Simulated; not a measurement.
# Al7InN8: band edges up the ladder

Aim: the gap, band edges and levels at named points of Al7InN8.

Program: an electronic-structure code. Level of theory: DFT PBEsol, scalar-relativistic, plane waves, PAW. These are calculated values, not measurements.

That is the level of the relaxation; later steps name their own.

**1. Starting point**

Symmetry: P3m1, No. 156, trigonal system. The conventional cell has a = 6.280 Å, b = 6.280 Å, c = 5.024 Å, α = 90.00°, β = 90.00°, γ = 120.00°. In (site symmetry 3m) has 4 N at 1.91 Å as nearest neighbours. Al (site symmetry m) is surrounded by 4 N at 1.91 Å. Around Al (site symmetry 3m) lie 4 N at 1.91 Å. Around N (site symmetry 3m) lie 1 In at 1.91 Å and 3 Al at 1.91 Å. N (site symmetry m) is surrounded by 4 Al at 1.91 Å. N (site symmetry m) is surrounded by 3 Al at 1.91 Å and 1 In at 1.91 Å. Around N (site symmetry 3m) lie 4 Al at 1.91 Å.

Structure file:

```
In Al N
1.0
     0.00000    0.00000   -5.02386
     3.13979    5.43827    0.00000
     3.13979   -5.43827    0.00000
In Al N
1 7 8
Direct
  0.00000 0.16667 0.33333
  0.00000 0.16667 0.83333
  0.00000 0.66667 0.33333
  0.00000 0.66667 0.83333
  0.50000 0.33333 0.66667
  0.50000 0.33333 0.16667
  0.50000 0.83333 0.66667
  0.50000 0.83333 0.16667
  0.62000 0.16667 0.33333
  0.62000 0.16667 0.83333
  0.62000 0.66667 0.33333
  0.62000 0.66667 0.83333
  0.12000 0.33333 0.66667
  0.12000 0.33333 0.16667
  0.12000 0.83333 0.66667
  0.12000 0.83333 0.16667
```

**2. Quick check of gap, pressure and forces**

Contents of input.yaml:

```yaml
crystal:
  lattice:
    - [0.0, 0.0, -5.0238609]
    - [3.13978699, 5.43827059, 0.0]
    - [3.13978699, -5.43827059, 0.0]
  atoms:
    - { symbol: In, position: [0.0, 0.16666667, 0.33333333] }
    - { symbol: Al, position: [0.0, 0.16666667, 0.83333333] }
    - { symbol: Al, position: [0.0, 0.66666667, 0.33333333] }
    - { symbol: Al, position: [0.0, 0.66666667, 0.83333333] }
    - { symbol: Al, position: [0.5, 0.33333333, 0.66666667] }
    - { symbol: Al, position: [0.5, 0.33333333, 0.16666667] }
    - { symbol: Al, position: [0.5, 0.83333333, 0.66666667] }
    - { symbol: Al, position: [0.5, 0.83333333, 0.16666667] }
    - { symbol: "N", position: [0.62, 0.16666667, 0.33333333] }
    - { symbol: "N", position: [0.62, 0.16666667, 0.83333333] }
    - { symbol: "N", position: [0.62, 0.66666667, 0.33333333] }
    - { symbol: "N", position: [0.62, 0.66666667, 0.83333333] }
    - { symbol: "N", position: [0.12, 0.33333333, 0.66666667] }
    - { symbol: "N", position: [0.12, 0.33333333, 0.16666667] }
    - { symbol: "N", position: [0.12, 0.83333333, 0.66666667] }
    - { symbol: "N", position: [0.12, 0.83333333, 0.16666667] }
basis:
  ecutwfc: 420
kpoints:
  mp_grid: { grid: [4, 3, 3] }
hamiltonian:
  xc: pbesol
scf:
  occupations: { method: gaussian, width: 0.1 }
output:
  forces: true
  stress: true
  eigenvalues: true
```

Launch:

```console
$ dft run input.yaml --threads 4 --pin off --max-ram 10240MiB --backend cpu --events-out ev --progress --plain --runs-dir out
```

Log:

```text
[... 37 lines left out ...]
SCF 1 converged in 7 iterations: F = -12243.291270 eV  dr2 = 5.10e-8
SCF converged after 7 iterations
Free energy (F): -12243.291270 eV
Harris-Foulkes:  -12243.291270 eV  (|F-HF|=5.58e-9)
Internal energy: -12243.291270 eV  (E = F + TS)
E sigma→0 (E₀):  -12243.291270 eV
Fermi energy:    9.704891 eV
--- Per-component energies (eV) ---
  E_band       = 119.061873
  E_kinetic    = 1496.928455
  E_local      = -3277.990034  (includes V_loc(G=0)·N_el)
  E_nonlocal   = 808.023724
  E_hartree    = 1257.386878
  E_xc         = -980.601597
  E_vxc        = -932.010325  (∫ρ·V_xc dr)
  E_paw        = -8254.656960  (= ΣΔE_a)
  E_vpaw       = -490.665087  (= ΣTr[D̂ρ^β])
  E_aug_tail   = 0.000782  (compensation charges beyond the density's cutoff)
  E_ewald      = -3292.977183
  E_core_change = 0.594666  (= ΣΔE_core)
  E_smearing   = -0.000000  (= −TS)
  E_closure    = -0.000000  (closes the sum)
  Σ components = -12243.291270   (vs F -12243.291270, Δ=0.00e0)
--- Forces (eV/Å), atoms counted from 1 ---
  atom   1  In    -0.00000000    -0.00000000    -0.39523985
  atom   2  Al     0.25862429     0.14931680    -0.27543143
  atom   3  Al    -0.25862429     0.14931680    -0.27543143
  atom   4  Al     0.00000000    -0.29863360    -0.27543143
  atom   5  Al     0.16021908    -0.09250253     0.12745161
  atom   6  Al     0.00000000     0.18500506     0.12745161
  atom   7  Al     0.00000000     0.00000000    -0.12017284
  atom   8  Al    -0.16021908    -0.09250253     0.12745161
  atom   9  N      0.00000000     0.00000000     5.56928669
  atom  10  N     -0.05517626    -0.03185603     0.00694117
  atom  11  N      0.05517626    -0.03185603     0.00694117
  atom  12  N     -0.00000000     0.06371205     0.00694117
  atom  13  N      4.33077243    -2.50037263    -1.58496163
  atom  14  N      0.00000000     5.00074526    -1.58496163
  atom  15  N      0.00000000     0.00000000     0.12409457
  atom  16  N     -4.33077243    -2.50037263    -1.58496163
  max |Σ_I F_I| component: 3.23e-5 eV/Å
--- Stress (GPa, compression-positive) ---
        8.703704      -0.000000      -0.000000
       -0.000000       8.703704       0.000000
       -0.000000       0.000000      10.803753
  P = ⅓ Tr σ = 9.4037 GPa (94.037 kbar)
--- Band table (eV; the first three rows and the last of 10) ---
  k-point 0: bands = ["-7.4632", "-6.5884", "-6.4759", "-6.4759", "-5.5080", "-5.0083", "-5.0083", "-4.9565", "-4.3233", "-4.3233", "-3.1590", "-3.1590", "-2.9244", "1.6887", "2.2088", "2.3328", "2.3328", "3.4846", "3.6718", "3.6718", "4.2767", "4.4698", "4.4698", "5.5757", "5.6597", "5.6597", "5.9822", "5.9822", "6.0370", "6.9519", "6.9519", "6.9725", "7.2232", "7.2232", "7.9515", "7.9967", "7.9967", "11.4111", "13.3254", "13.3254", "13.3325", "13.6502", "13.6895", "13.6895", "14.0863", "15.4328"]
  k-point 1: bands = ["-7.1790", "-6.6925", "-6.4694", "-6.4618", "-5.8215", "-5.2572", "-5.0539", "-4.7868", "-4.3282", "-4.3130", "-3.3048", "-3.1300", "-2.8077", "2.0992", "2.7415", "2.8265", "3.1798", "3.3435", "3.7728", "3.8479", "4.1945", "4.3412", "4.5423", "4.8942", "4.9527", "5.5466", "5.8952", "6.1781", "6.2385", "6.3139", "6.3547", "6.6164", "6.7339", "6.9809", "7.2785", "7.7735", "7.8634", "12.7221", "13.4725", "13.4733", "13.7246", "14.3962", "14.8331", "14.8340", "15.1528", "15.3513"]
  k-point 2: bands = ["-6.8803", "-6.7891", "-6.5999", "-6.3528", "-6.0558", "-5.4733", "-4.8793", "-4.7942", "-4.3248", "-4.3077", "-3.3607", "-3.0996", "-2.7983", "2.7264", "2.8997", "2.9512", "3.0265", "3.8007", "3.9648", "4.2468", "4.2992", "4.3324", "4.3433", "4.5470", "4.8170", "5.3375", "5.4448", "5.4663", "5.9711", "6.0807", "6.2038", "6.7976", "7.0291", "7.1190", "7.2466", "7.3443", "7.5181", "12.7610", "13.8727", "14.2377", "14.3406", "14.9553", "14.9965", "15.2834", "15.9692", "16.0065"]
  k-point 9: bands = ["-6.6734", "-6.6372", "-6.4528", "-6.0282", "-5.6469", "-5.6399", "-5.4733", "-4.9968", "-4.3261", "-4.3192", "-3.6477", "-3.6081", "-3.1125", "2.7180", "2.9757", "3.3540", "3.5514", "3.5786", "3.7337", "3.7404", "3.7511", "3.8752", "4.1798", "5.8222", "5.8667", "5.9046", "6.0031", "6.0917", "6.2328", "6.4623", "6.4961", "6.5212", "6.6406", "6.6778", "6.7939", "7.0742", "7.3792", "13.9432", "14.1001", "14.2174", "14.2287", "14.2843", "14.5643", "14.8572", "15.2808", "15.3368"]
```

Wall time 4.7 s (4 threads of Intel Xeon at 2.50GHz (Skylake/Cascade Lake), shared host); peak memory 0.53 GiB.

The probe gives pressure 9.4 GPa, largest force 5.57 eV/Å, gap on this mesh 3.41 eV. Stress or forces are large, so a loose relaxation on a coarse mesh comes first.

[end of part 1 of 4]
